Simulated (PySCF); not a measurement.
# CH₈ClPSi₂: core binding energies at several levels of theory, part 3 of 4

PySCF 2.14.0. Atoms count from 0. The steps go on from the part before.

## Step 7: Core-electron binding energies: HF, X2C

The job: settings as JSON, then the geometry in Å.

```
{"job": {"kind": "xps", "xc": "HF"}, "charge": 0, "multiplicity": 1}
Si     0.355748     0.898149     1.496780
C      1.248742     2.322090     0.640342
Si     3.093299     2.442637     0.916106
P      4.121577     0.635851     0.043335
Cl     3.438811     2.652612     2.957825
H     -1.093115     0.912580     1.130859
H      0.484189     1.015737     2.978405
H      0.941010    -0.408526     1.064544
H      0.788669     3.268186     0.974913
H      1.080284     2.246074    -0.448621
H      3.665015     3.650552     0.253730
H      3.740665    -0.220633     1.120735
H      5.382964     0.969845     0.624719
```

With the program's defaults for keys left out, this is: delta-SCF UKS HF, pcX-2 on the ionised atom, pcseg-1 elsewhere, spin-free X2C.

The program printed:

```text
ground state, core basis on atom 0 (Si), 168 functions
  cycle   1  E = -1423.70821396  |g| = 3.92e-01
  cycle   2  E = -1423.77188661  |g| = 1.47e-01
  cycle   3  E = -1423.77981487  |g| = 4.68e-02
  cycle   4  E = -1423.78099493  |g| = 8.65e-03
  cycle   5  E = -1423.78103744  |g| = 2.80e-03
  cycle   6  E = -1423.78104250  |g| = 8.12e-04
  cycle   7  E = -1423.78104303  |g| = 2.06e-04
  E(ground) = -1423.78104303 Eh
hole in Si 1s of atom 0
  cycle   1  E = -1354.83330441  |g| = 4.32e+00
  cycle   2  E = -1355.78635116  |g| = 1.00e+00
  cycle   3  E = -1355.88327183  |g| = 7.94e-02
  cycle   4  E = -1355.88506363  |g| = 1.52e-02
  cycle   5  E = -1355.88521146  |g| = 5.21e-03
  cycle   6  E = -1355.88524997  |g| = 2.68e-03
  cycle   7  E = -1355.88526346  |g| = 1.53e-03
  cycle   8  E = -1355.88527022  |g| = 6.58e-04
  cycle   9  E = -1355.88527163  |g| = 2.05e-04
  E(ion) = -1355.88527163 Eh   <S^2> = 0.7550   hole on atom = 1.000   binding energy = 1847.538 eV
hole in Si 2p of atom 0
  cycle   1  E = -1419.54512887  |g| = 1.20e+00
  cycle   2  E = -1419.83705828  |g| = 3.93e-01
  cycle   3  E = -1419.86517945  |g| = 2.86e-02
  cycle   4  E = -1419.86573339  |g| = 1.06e-02
  cycle   5  E = -1419.86587080  |g| = 5.52e-03
  cycle   6  E = -1419.86593699  |g| = 2.71e-03
  cycle   7  E = -1419.86595494  |g| = 1.32e-03
  cycle   8  E = -1419.86595929  |g| = 4.93e-04
  E(ion) = -1419.86595929 Eh   <S^2> = 0.7605   hole on atom = 1.002   binding energy = 106.535 eV
  2p3/2 = 106.339 eV   2p1/2 = 106.934 eV
ground state, core basis on atom 1 (C), 157 functions
  cycle   1  E = -1423.71548535  |g| = 2.77e-02
  cycle   2  E = -1423.71559330  |g| = 4.59e-03
  cycle   3  E = -1423.71560010  |g| = 1.90e-03
  cycle   4  E = -1423.71560131  |g| = 4.09e-04
  E(ground) = -1423.71560131 Eh
hole in C 1s of atom 1
  cycle   1  E = -1412.48177172  |g| = 1.50e+00
  cycle   2  E = -1412.82273245  |g| = 8.22e-01
  cycle   3  E = -1413.05392931  |g| = 1.07e-01
  cycle   4  E = -1413.05894623  |g| = 2.00e-02
  cycle   5  E = -1413.05949810  |g| = 1.21e-02
  cycle   6  E = -1413.05980516  |g| = 5.45e-03
  cycle   7  E = -1413.05987390  |g| = 1.65e-03
  cycle   8  E = -1413.05987932  |g| = 4.70e-04
  E(ion) = -1413.05987932 Eh   <S^2> = 0.7841   hole on atom = 1.000   binding energy = 289.957 eV
ground state, core basis on atom 2 (Si), 168 functions
  cycle   1  E = -1423.78528452  |g| = 7.40e-02
  cycle   2  E = -1423.78553802  |g| = 9.84e-03
  cycle   3  E = -1423.78555767  |g| = 3.65e-03
  cycle   4  E = -1423.78556164  |g| = 7.84e-04
  cycle   5  E = -1423.78556200  |g| = 1.83e-04
  E(ground) = -1423.78556200 Eh
hole in Si 1s of atom 2
  cycle   1  E = -1354.79018650  |g| = 4.32e+00
  cycle   2  E = -1355.68405755  |g| = 1.08e+00
  cycle   3  E = -1355.84418546  |g| = 1.72e-01
  cycle   4  E = -1355.85853512  |g| = 4.75e-02
  cycle   5  E = -1355.85993833  |g| = 7.36e-03
  cycle   6  E = -1355.86003486  |g| = 2.86e-03
  cycle   7  E = -1355.86005292  |g| = 1.64e-03
  cycle   8  E = -1355.86006010  |g| = 9.38e-04
  cycle   9  E = -1355.86006344  |g| = 4.43e-04
  E(ion) = -1355.86006344 Eh   <S^2> = 0.7554   hole on atom = 1.000   binding energy = 1848.347 eV
hole in Si 2p of atom 2
  cycle   1  E = -1419.50530496  |g| = 1.22e+00
  cycle   2  E = -1419.76459021  |g| = 4.92e-01
  cycle   3  E = -1419.83996317  |g| = 6.86e-02
  cycle   4  E = -1419.84295762  |g| = 2.05e-02
  cycle   5  E = -1419.84338605  |g| = 6.87e-03
  cycle   6  E = -1419.84349863  |g| = 3.26e-03
  cycle   7  E = -1419.84352546  |g| = 1.78e-03
  cycle   8  E = -1419.84353526  |g| = 7.33e-04
  cycle   9  E = -1419.84353673  |g| = 2.22e-04
  E(ion) = -1419.84353673 Eh   <S^2> = 0.7620   hole on atom = 1.002   binding energy = 107.268 eV
  2p3/2 = 107.052 eV   2p1/2 = 107.647 eV
ground state, core basis on atom 3 (P), 168 functions
  cycle   1  E = -1423.80901338  |g| = 8.39e-02
  cycle   2  E = -1423.80919081  |g| = 6.85e-03
  cycle   3  E = -1423.80920048  |g| = 1.68e-03
  cycle   4  E = -1423.80920167  |g| = 5.88e-04
  cycle   5  E = -1423.80920193  |g| = 1.44e-04
  E(ground) = -1423.80920193 Eh
hole in P 1s of atom 3
  cycle   1  E = -1343.64152616  |g| = 4.68e+00
  cycle   2  E = -1344.63728978  |g| = 1.08e+00
  cycle   3  E = -1344.75935246  |g| = 1.03e-01
  cycle   4  E = -1344.76235879  |g| = 1.78e-02
  cycle   5  E = -1344.76253174  |g| = 4.89e-03
  cycle   6  E = -1344.76256755  |g| = 2.60e-03
  cycle   7  E = -1344.76258182  |g| = 1.55e-03
  cycle   8  E = -1344.76258936  |g| = 7.51e-04
  cycle   9  E = -1344.76259128  |g| = 2.91e-04
  E(ion) = -1344.76259128 Eh   <S^2> = 0.7551   hole on atom = 1.000   binding energy = 2150.968 eV
hole in P 2p of atom 3
  cycle   1  E = -1418.42575499  |g| = 1.34e+00
  cycle   2  E = -1418.75883100  |g| = 4.71e-01
  cycle   3  E = -1418.80196075  |g| = 2.80e-02
  cycle   4  E = -1418.80252280  |g| = 1.05e-02
  cycle   5  E = -1418.80264212  |g| = 5.09e-03
  cycle   6  E = -1418.80269950  |g| = 3.32e-03
  cycle   7  E = -1418.80270891  |g| = 2.68e-03
  cycle   8  E = -1418.80270425  |g| = 1.13e-03
  cycle   9  E = -1418.80270748  |g| = 5.30e-04
  cycle  10  E = -1418.80270841  |g| = 2.31e-04
  E(ion) = -1418.80270841 Eh   <S^2> = 0.7603   hole on atom = 1.002   binding energy = 136.234 eV
  2p3/2 = 135.961 eV   2p1/2 = 136.813 eV
ground state, core basis on atom 4 (Cl), 168 functions
  cycle   1  E = -1423.89798622  |g| = 1.15e-01
  cycle   2  E = -1423.89819141  |g| = 9.33e-03
  cycle   3  E = -1423.89820202  |g| = 2.43e-03
  cycle   4  E = -1423.89820359  |g| = 7.20e-04
  cycle   5  E = -1423.89820386  |g| = 2.38e-04
  E(ground) = -1423.89820386 Eh
hole in Cl 1s of atom 4
  cycle   1  E = -1318.69625774  |g| = 5.42e+00
  cycle   2  E = -1319.80281644  |g| = 1.15e+00
  cycle   3  E = -1319.92034773  |g| = 1.05e-01
  cycle   4  E = -1319.92248768  |g| = 1.38e-02
  cycle   5  E = -1319.92257838  |g| = 3.80e-03
  cycle   6  E = -1319.92259182  |g| = 1.50e-03
  cycle   7  E = -1319.92259446  |g| = 4.95e-04
  E(ion) = -1319.92259446 Eh   <S^2> = 0.7526   hole on atom = 1.000   binding energy = 2829.320 eV
hole in Cl 2p of atom 4
  cycle   1  E = -1415.87708386  |g| = 1.63e+00
  cycle   2  E = -1416.28597945  |g| = 5.60e-01
  cycle   3  E = -1416.33470177  |g| = 2.91e-02
  cycle   4  E = -1416.33524200  |g| = 1.00e-02
  cycle   5  E = -1416.33533713  |g| = 4.53e-03
  cycle   6  E = -1416.33536416  |g| = 1.75e-03
  cycle   7  E = -1416.33536885  |g| = 6.27e-04
  cycle   8  E = -1416.33536967  |g| = 2.95e-04
  E(ion) = -1416.33536967 Eh   <S^2> = 0.7581   hole on atom = 1.001   binding energy = 205.795 eV
  2p3/2 = 205.242 eV   2p1/2 = 206.848 eV
```

Run time: 52 s. Hardware: 1 thread of Arm Neoverse V2, shared host; peak memory 0.68 GiB.

Binding energies by hole, beside the orbital energy of the ground state; the difference holds orbital relaxation and, for a density functional, its self-interaction error:

```tsv
hole	stands for	environment	ΔSCF (eV; 2p as the shell's mean)	−ε (eV)	⟨S²⟩
Si1s on Si0	Si0	silicon bonded to C, 3 H	1847.54	1876.2	0.755
Si2p on Si0	Si0	silicon bonded to C, 3 H	106.54	115.3	0.761
C1s on C1	C1	sp3 CH2 bonded to 2 Si	289.96	305.7	0.784
Si1s on Si2	Si2	silicon bonded to C, Cl, P, H	1848.35	1877.5	0.755
Si2p on Si2	Si2	silicon bonded to C, Cl, P, H	107.25	116.5	0.762
P1s on P3	P3	phosphorus bonded to Si, 2 H	2150.97	2181.5	0.755
P2p on P3	P3	phosphorus bonded to Si, 2 H	136.25	146.5	0.760
Cl1s on Cl4	Cl4	chlorine bonded to Si	2829.32	2862.7	0.753
Cl2p on Cl4	Cl4	chlorine bonded to Si	205.78	218.2	0.758
```

With the spin-orbit splitting: Si0 2p3/2 106.34, 2p1/2 106.93 eV; Si2 2p3/2 107.05, 2p1/2 107.65 eV; P3 2p3/2 135.96, 2p1/2 136.81 eV; Cl4 2p3/2 205.24, 2p1/2 206.85 eV. The table gives each 2p level as the mean over the whole 2p shell (two parts 2p3/2, one part 2p1/2), which differs a little from the single hole in the log.

## Step 8: Core-electron binding energies: SCAN, X2C

Same as in step 7 but for these lines:

```diff
@@ -1,2 +1,2 @@
-{"job": {"kind": "xps", "xc": "HF"}, "charge": 0, "multiplicity": 1}
+{"job": {"kind": "xps", "basis": "pcX-1"}, "charge": 0, "multiplicity": 1}
 Si     0.355748     0.898149     1.496780
```

With the program's defaults for keys left out, this is: delta-SCF UKS SCAN, pcX-1 on the ionised atom, pcseg-1 elsewhere, spin-free X2C.

The program printed:

```text
ground state, core basis on atom 0 (Si), 148 functions
  cycle   1  E = -1426.63700626  |g| = 4.56e-01
  cycle   2  E = -1426.59516013  |g| = 5.79e-01
  cycle   3  E = -1426.69526951  |g| = 6.11e-02
  cycle   4  E = -1426.69643251  |g| = 2.35e-02
  cycle   5  E = -1426.69659933  |g| = 6.77e-03
  cycle   6  E = -1426.69661307  |g| = 2.21e-03
  cycle   7  E = -1426.69661573  |g| = 3.78e-04
  E(ground) = -1426.74692257 Eh
hole in Si 1s of atom 0
  cycle   1  E = -1357.76564843  |g| = 4.35e+00
  cycle   2  E = -1356.67644671  |g| = 2.30e+00
  cycle   3  E = -1351.96736569  |g| = 2.16e+00
  cycle   4  E = -1358.72122162  |g| = 3.93e-01
  cycle   5  E = -1358.76429803  |g| = 3.01e-01
  cycle   6  E = -1358.82091896  |g| = 5.69e-02
  cycle   7  E = -1358.82289027  |g| = 2.22e-02
  cycle   8  E = -1358.82317107  |g| = 6.94e-03
  cycle   9  E = -1358.82320184  |g| = 1.95e-03
  cycle  10  E = -1358.82320685  |g| = 5.24e-04
  cycle  11  E = -1358.82320857  |g| = 1.44e-04
  E(ion) = -1358.88182153 Eh   <S^2> = 0.7522   hole on atom = 1.000   binding energy = 1846.703 eV
hole in Si 2p of atom 0
  cycle   1  E = -1422.42154013  |g| = 1.23e+00
  cycle   2  E = -1422.23352869  |g| = 1.08e+00
  cycle   3  E = -1422.70541548  |g| = 2.23e-01
  cycle   4  E = -1422.74125994  |g| = 6.63e-02
  cycle   5  E = -1422.74359115  |g| = 3.26e-02
  cycle   6  E = -1422.74429441  |g| = 8.08e-03
  cycle   7  E = -1422.74433056  |g| = 3.21e-03
  cycle   8  E = -1422.74433785  |g| = 1.06e-03
  cycle   9  E = -1422.74433722  |g| = 4.33e-04
  E(ion) = -1422.80600645 Eh   <S^2> = 0.7519   hole on atom = 1.002   binding energy = 107.238 eV
  2p3/2 = 107.027 eV   2p1/2 = 107.647 eV
ground state, core basis on atom 1 (C), 136 functions
  cycle   1  E = -1426.59759565  |g| = 4.54e-02
  cycle   2  E = -1426.59737067  |g| = 5.21e-02
  cycle   3  E = -1426.59810630  |g| = 9.71e-03
  cycle   4  E = -1426.59812728  |g| = 3.04e-03
  cycle   5  E = -1426.59813522  |g| = 5.64e-04
  cycle   6  E = -1426.59813208  |g| = 1.35e-04
  E(ground) = -1426.69053671 Eh
hole in C 1s of atom 1
  cycle   1  E = -1415.34777651  |g| = 1.51e+00
  cycle   2  E = -1414.49416009  |g| = 1.88e+00
  cycle   3  E = -1415.86514905  |g| = 3.71e-01
  cycle   4  E = -1415.91847628  |g| = 1.48e-01
  cycle   5  E = -1415.93177975  |g| = 5.26e-02
  cycle   6  E = -1415.93347423  |g| = 7.04e-03
  cycle   7  E = -1415.93350715  |g| = 2.91e-03
  cycle   8  E = -1415.93351524  |g| = 9.89e-04
  cycle   9  E = -1415.93351684  |g| = 5.23e-04
  cycle  10  E = -1415.93351763  |g| = 2.18e-04
  E(ion) = -1416.02409356 Eh   <S^2> = 0.7675   hole on atom = 1.000   binding energy = 290.249 eV
ground state, core basis on atom 2 (Si), 148 functions
  cycle   1  E = -1426.69713169  |g| = 1.84e-01
  cycle   2  E = -1426.69675211  |g| = 5.83e-02
  cycle   3  E = -1426.69638301  |g| = 6.36e-02
  cycle   4  E = -1426.69754452  |g| = 6.95e-03
  cycle   5  E = -1426.69755554  |g| = 1.54e-03
  cycle   6  E = -1426.69755648  |g| = 1.71e-04
  E(ground) = -1426.74696145 Eh
hole in Si 1s of atom 2
  cycle   1  E = -1357.72391877  |g| = 4.35e+00
  cycle   2  E = -1357.33829578  |g| = 2.33e+00
  cycle   3  E = -1357.85968549  |g| = 1.13e+00
  cycle   4  E = -1358.70925862  |g| = 3.58e-01
  cycle   5  E = -1358.79276777  |g| = 9.05e-02
  cycle   6  E = -1358.79527147  |g| = 6.11e-02
  cycle   7  E = -1358.79751774  |g| = 8.64e-03
  cycle   8  E = -1358.79756481  |g| = 2.51e-03
  cycle   9  E = -1358.79756941  |g| = 9.90e-04
  cycle  10  E = -1358.79757063  |g| = 4.40e-04
  E(ion) = -1358.85367248 Eh   <S^2> = 0.7525   hole on atom = 1.000   binding energy = 1847.470 eV
hole in Si 2p of atom 2
  cycle   1  E = -1422.38166826  |g| = 1.24e+00
  cycle   2  E = -1421.86737539  |g| = 1.37e+00
  cycle   3  E = -1422.59842734  |g| = 4.10e-01
  cycle   4  E = -1422.71285509  |g| = 1.03e-01
  cycle   5  E = -1422.71943409  |g| = 3.38e-02
  cycle   6  E = -1422.72009595  |g| = 1.11e-02
  cycle   7  E = -1422.72016618  |g| = 2.85e-03
  cycle   8  E = -1422.72016896  |g| = 7.95e-04
  cycle   9  E = -1422.72017203  |g| = 2.43e-04
  E(ion) = -1422.77874429 Eh   <S^2> = 0.7517   hole on atom = 1.002   binding energy = 107.981 eV
  2p3/2 = 107.713 eV   2p1/2 = 108.337 eV
ground state, core basis on atom 3 (P), 148 functions
  cycle   1  E = -1426.71374975  |g| = 2.15e-01
  cycle   2  E = -1426.71319580  |g| = 6.17e-02
  cycle   3  E = -1426.71268680  |g| = 7.49e-02
  cycle   4  E = -1426.71457130  |g| = 4.84e-03
  cycle   5  E = -1426.71457462  |g| = 3.06e-03
  cycle   6  E = -1426.71457927  |g| = 2.73e-04
  E(ground) = -1426.77605368 Eh
hole in P 1s of atom 3
  cycle   1  E = -1346.54970124  |g| = 4.71e+00
  cycle   2  E = -1345.25872066  |g| = 2.42e+00
  cycle   3  E = -1339.63768996  |g| = 2.26e+00
  cycle   4  E = -1347.64821455  |g| = 2.78e-01
  cycle   5  E = -1347.65020298  |g| = 2.88e-01
  cycle   6  E = -1347.69941286  |g| = 6.10e-02
  cycle   7  E = -1347.70145897  |g| = 2.04e-02
  cycle   8  E = -1347.70171610  |g| = 4.55e-03
  cycle   9  E = -1347.70172556  |g| = 1.66e-03
  cycle  10  E = -1347.70172682  |g| = 4.62e-04
  E(ion) = -1347.76389662 Eh   <S^2> = 0.7519   hole on atom = 1.000   binding energy = 2150.030 eV
hole in P 2p of atom 3
  cycle   1  E = -1421.28424043  |g| = 1.38e+00
  cycle   2  E = -1420.79784063  |g| = 1.37e+00
  cycle   3  E = -1421.56329514  |g| = 3.77e-01
  cycle   4  E = -1421.66499969  |g| = 1.29e-01
  cycle   5  E = -1421.67413773  |g| = 4.86e-02
  cycle   6  E = -1421.67563385  |g| = 1.34e-02
  cycle   7  E = -1421.67572798  |g| = 5.68e-03
  cycle   8  E = -1421.67575181  |g| = 1.58e-03
  cycle   9  E = -1421.67575227  |g| = 9.83e-04
  cycle  10  E = -1421.67575397  |g| = 4.19e-04
  E(ion) = -1421.74763056 Eh   <S^2> = 0.7534   hole on atom = 1.002   binding energy = 136.830 eV
  2p3/2 = 136.603 eV   2p1/2 = 137.489 eV
ground state, core basis on atom 4 (Cl), 148 functions
  cycle   1  E = -1426.77941352  |g| = 3.16e-01
  cycle   2  E = -1426.77903362  |g| = 6.24e-02
  cycle   3  E = -1426.77855283  |g| = 6.93e-02
  cycle   4  E = -1426.78037348  |g| = 8.13e-03
  cycle   5  E = -1426.78038125  |g| = 2.10e-03
  cycle   6  E = -1426.78038785  |g| = 3.50e-04
  E(ground) = -1426.85657078 Eh
hole in Cl 1s of atom 4
  cycle   1  E = -1321.58228857  |g| = 5.47e+00
  cycle   2  E = -1322.01879560  |g| = 2.13e+00
  cycle   3  E = -1322.46556531  |g| = 7.89e-01
  cycle   4  E = -1322.74514551  |g| = 3.34e-01
  cycle   5  E = -1322.82392252  |g| = 1.19e-01
  cycle   6  E = -1322.83371901  |g| = 3.18e-02
  cycle   7  E = -1322.83419085  |g| = 1.56e-02
  cycle   8  E = -1322.83434136  |g| = 3.65e-03
  cycle   9  E = -1322.83434788  |g| = 1.29e-03
  cycle  10  E = -1322.83434987  |g| = 1.94e-04
  E(ion) = -1322.91868426 Eh   <S^2> = 0.7521   hole on atom = 1.000   binding energy = 2828.294 eV
hole in Cl 2p of atom 4
  cycle   1  E = -1418.71689881  |g| = 1.70e+00
  cycle   2  E = -1418.67435255  |g| = 1.24e+00
  cycle   3  E = -1419.08584660  |g| = 3.51e-01
  cycle   4  E = -1419.16895266  |g| = 1.48e-01
  cycle   5  E = -1419.18549523  |g| = 3.08e-02
  cycle   6  E = -1419.18596976  |g| = 1.14e-02
  cycle   7  E = -1419.18604844  |g| = 3.50e-03
  cycle   8  E = -1419.18605671  |g| = 1.20e-03
  cycle   9  E = -1419.18605728  |g| = 2.34e-04
  E(ion) = -1419.27180550 Eh   <S^2> = 0.7516   hole on atom = 1.001   binding energy = 206.392 eV
  2p3/2 = 205.799 eV   2p1/2 = 207.441 eV
```

It took 48 s on 1 thread of Arm Neoverse V2, shared host; peak memory 0.5 GiB.

Binding energies by hole, beside the orbital energy of the ground state; the difference holds orbital relaxation and, for a density functional, its self-interaction error:

```tsv
hole	stands for	environment	ΔSCF (eV; 2p as the shell's mean)	−ε (eV)	⟨S²⟩
Si1s on Si0	Si0	silicon bonded to C, 3 H	1846.70	1793.5	0.752
Si2p on Si0	Si0	silicon bonded to C, 3 H	107.23	96.4	0.752
C1s on C1	C1	sp3 CH2 bonded to 2 Si	290.25	273.8	0.768
Si1s on Si2	Si2	silicon bonded to C, Cl, P, H	1847.47	1794.7	0.753
Si2p on Si2	Si2	silicon bonded to C, Cl, P, H	107.92	97.5	0.752
P1s on P3	P3	phosphorus bonded to Si, 2 H	2150.03	2092.9	0.752
P2p on P3	P3	phosphorus bonded to Si, 2 H	136.90	125.9	0.753
Cl1s on Cl4	Cl4	chlorine bonded to Si	2828.29	2763.6	0.752
Cl2p on Cl4	Cl4	chlorine bonded to Si	206.35	193.4	0.752
```

With the spin-orbit splitting: Si0 2p3/2 107.03, 2p1/2 107.65 eV; Si2 2p3/2 107.71, 2p1/2 108.34 eV; P3 2p3/2 136.60, 2p1/2 137.49 eV; Cl4 2p3/2 205.80, 2p1/2 207.44 eV. The table gives each 2p level as the mean over the whole 2p shell (two parts 2p3/2, one part 2p1/2), which differs a little from the single hole in the log.

(Continued in part 4 of 4.)
